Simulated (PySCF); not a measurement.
**One shape, several levels: C3H3BN2 (SMILES CB(C#N)C#N)**

Aim: a comparison of 6 runs (B3LYP/def2-SVP, BLYP/def2-SVP, CAM-B3LYP/def2-SVP, M06-2X/def2-SVP, PBE/def2-SVP, PBE0/def2-SVP) of C3H3BN2. The job is set up through a Python script.

Program for the calculation: PySCF 2.14.0.

## Step 1: Starting point

C3H3BN2: 9 atoms, total charge 0, spin state singlet. As SMILES, `CB(C#N)C#N`. The coordinates come from a PBE0-D4/def2-TZVP relaxation.

Bond lengths: C1–B2 1.544 Å, B2–C3 1.532 Å, C3–N4 1.152 Å, B2–C5 1.532 Å, C5–N6 1.152 Å, C1–H7 1.102 Å, C1–H8 1.090 Å, C1–H9 1.090 Å. Some angles: C1–B2–C3 121.5°, C1–B2–C5 121.5°, C3–B2–C5 116.9°, B2–C3–N4 178.2°, B2–C5–N6 178.3°, B2–C1–H7 105.6°, B2–C1–H8 113.4°, B2–C1–H9 113.5°, H7–C1–H8 106.3°, H7–C1–H9 106.4°.

## Step 2: The energy at B3LYP/def2-SVP (run 1)

calc.py

```python
from pyscf import gto, dft

mol = gto.M(
    atom='''
C     -0.394000    -0.580900     0.985200
B      0.161500     0.158400    -0.251000
C      0.828000    -0.599000    -1.404100
N      1.327400    -1.198500    -2.252300
C      0.022200     1.676300    -0.406500
N     -0.094800     2.819700    -0.490600
H     -1.433900    -0.843700     0.730200
H      0.116700    -1.521300     1.194100
H     -0.444700     0.042800     1.878000
''',
    max_memory=1860,
    spin=0,
    verbose=3,
    basis='def2-svp',
)

ks = dft.RKS(mol, xc='b3lyp')
ks.grids.level = 5
ks.conv_tol = 1e-10
ks.kernel()
if not ks.converged:
    ks = ks.newton().run(ks.mo_coeff, ks.mo_occ)

e_final = ks.e_tot
print('Final energy', e_final)
```

Started as:

```console
OMP_NUM_THREADS=1 python calc.py
```

The program printed:

```text
<dir> SyntaxWarning: invalid escape sequence '\W'
  S = {(paw_set(r)[0], bool(re.search(r"spin_orbit\W+true|paw_fr", str((r.get("files") or {}).get("input") or "")) or re.search("(?i)spin.orbit\W+(value\W+)?(true|yes)|value\W+spin-orbit", json.dumps(r.get("inputs"), default=str)))) for r in records}
converged SCF energy = -250.276898053236
Final energy -250.27689805323584
```

It took 15 s on 1 thread of Intel Xeon 6975P-C (Granite Rapids), shared host; peak memory 0.51 GiB.

## Step 3: The energy at BLYP/def2-SVP (run 2)

start.xyz

```xyz
9
C3H3BN2
C     -0.394000    -0.580900     0.985200
B      0.161500     0.158400    -0.251000
C      0.828000    -0.599000    -1.404100
N      1.327400    -1.198500    -2.252300
C      0.022200     1.676300    -0.406500
N     -0.094800     2.819700    -0.490600
H     -1.433900    -0.843700     0.730200
H      0.116700    -1.521300     1.194100
H     -0.444700     0.042800     1.878000
```

run.py

```python
# CB(C#N)C#N
from pyscf import gto, dft

system = gto.M(
    atom='start.xyz',
    verbose=4,
    basis='def2-svp',
    max_memory=1860,
)

mf = dft.RKS(system)
mf.xc = 'blyp'
mf.conv_tol = 1e-10
mf.grids.level = 5
mf.kernel()
if not mf.converged:
    mf = mf.newton().run(mf.mo_coeff, mf.mo_occ)

etot = mf.e_tot
print('E(%s) = %.9f' % ('BLYP', etot))
```

Started as:

```console
OMP_NUM_THREADS=1 python run.py
```

The program printed:

```text
<dir> SyntaxWarning: invalid escape sequence '\W'
  S = {(paw_set(r)[0], bool(re.search(r"spin_orbit\W+true|paw_fr", str((r.get("files") or {}).get("input") or "")) or re.search("(?i)spin.orbit\W+(value\W+)?(true|yes)|value\W+spin-orbit", json.dumps(r.get("inputs"), default=str)))) for r in records}

PySCF version 2.14.0

[... 81 lines left out ...]
converged SCF energy = -250.193047795066
E(BLYP) = -250.193047795
```

It took 15 s on 1 thread of Intel Xeon 6975P-C (Granite Rapids), shared host; peak memory 0.51 GiB.

Runs 3 to 5 aren't shown in full; the table further down has their settings and results.

## Step 4: A single-point energy at PBE0/def2-SVP (run 6)

run.py

```python
from pyscf import gto, dft

mol = gto.Mole()
mol.atom = '''
C       -0.394000      -0.580900       0.985200
B        0.161500       0.158400      -0.251000
C        0.828000      -0.599000      -1.404100
N        1.327400      -1.198500      -2.252300
C        0.022200       1.676300      -0.406500
N       -0.094800       2.819700      -0.490600
H       -1.433900      -0.843700       0.730200
H        0.116700      -1.521300       1.194100
H       -0.444700       0.042800       1.878000
'''
mol.verbose = 3
mol.max_memory = 1860
mol.spin = 0
mol.basis = 'def2-svp'
mol.build()

mf = dft.RKS(mol, xc='pbe0')
mf.grids.level = 5
mf.conv_tol = 1e-10
mf.kernel()
if not mf.converged:
    mf = mf.newton().run(mf.mo_coeff, mf.mo_occ)

etot = mf.e_tot
print('E(%s) = %.9f' % ('PBE0', etot))
```

Started as:

```console
OMP_NUM_THREADS=1 python run.py
```

The program printed:

```text
<dir> SyntaxWarning: invalid escape sequence '\W'
  S = {(paw_set(r)[0], bool(re.search(r"spin_orbit\W+true|paw_fr", str((r.get("files") or {}).get("input") or "")) or re.search("(?i)spin.orbit\W+(value\W+)?(true|yes)|value\W+spin-orbit", json.dumps(r.get("inputs"), default=str)))) for r in records}
converged SCF energy = -249.965614044778
E(PBE0) = -249.965614045
```

It took 15 s on 1 thread of Intel Xeon 6975P-C (Granite Rapids), shared host; peak memory 0.51 GiB.

## Step 5: All runs side by side

| run | level | energy (Eh) | dipole moment (D) | HOMO energy (eV) | LUMO energy (eV) | wall time |
| --- | --- | --- | --- | --- | --- | --- |
| 1 | B3LYP/def2-SVP | -250.276898 | 3.49 | -9.83 | -3.78 | 15 s |
| 2 | BLYP/def2-SVP | -250.193048 | 3.40 | -8.44 | -4.26 | 15 s |
| 3 | CAM-B3LYP/def2-SVP | -250.137367 | 3.53 | -11.53 | -2.48 | 23 s |
| 4 | M06-2X/def2-SVP | -250.167567 | 3.57 | -11.48 | -2.69 | 26 s |
| 5 | PBE/def2-SVP | -249.953715 | 3.47 | -8.62 | -4.48 | 14 s |
| 6 | PBE0/def2-SVP | -249.965614 | 3.57 | -10.14 | -3.66 | 15 s |

## Step 6: Results

```
            quantity          value
 run 6: total energy  -249.96561 Eh
run 6: dipole moment         3.57 D
  run 6: HOMO energy      -10.14 eV
  run 6: LUMO energy       -3.66 eV
run 6: HOMO–LUMO gap        6.48 eV
```

The dipole moment (its size) runs from 3.40 D (BLYP/def2-SVP) to 3.57 D (M06-2X/def2-SVP). The HOMO–LUMO gap runs from 4.14 eV (PBE/def2-SVP) to 9.05 eV (CAM-B3LYP/def2-SVP). Totals of different functionals can't be ranked against each other. All runs together took 1.8 min, the longest 26 s.
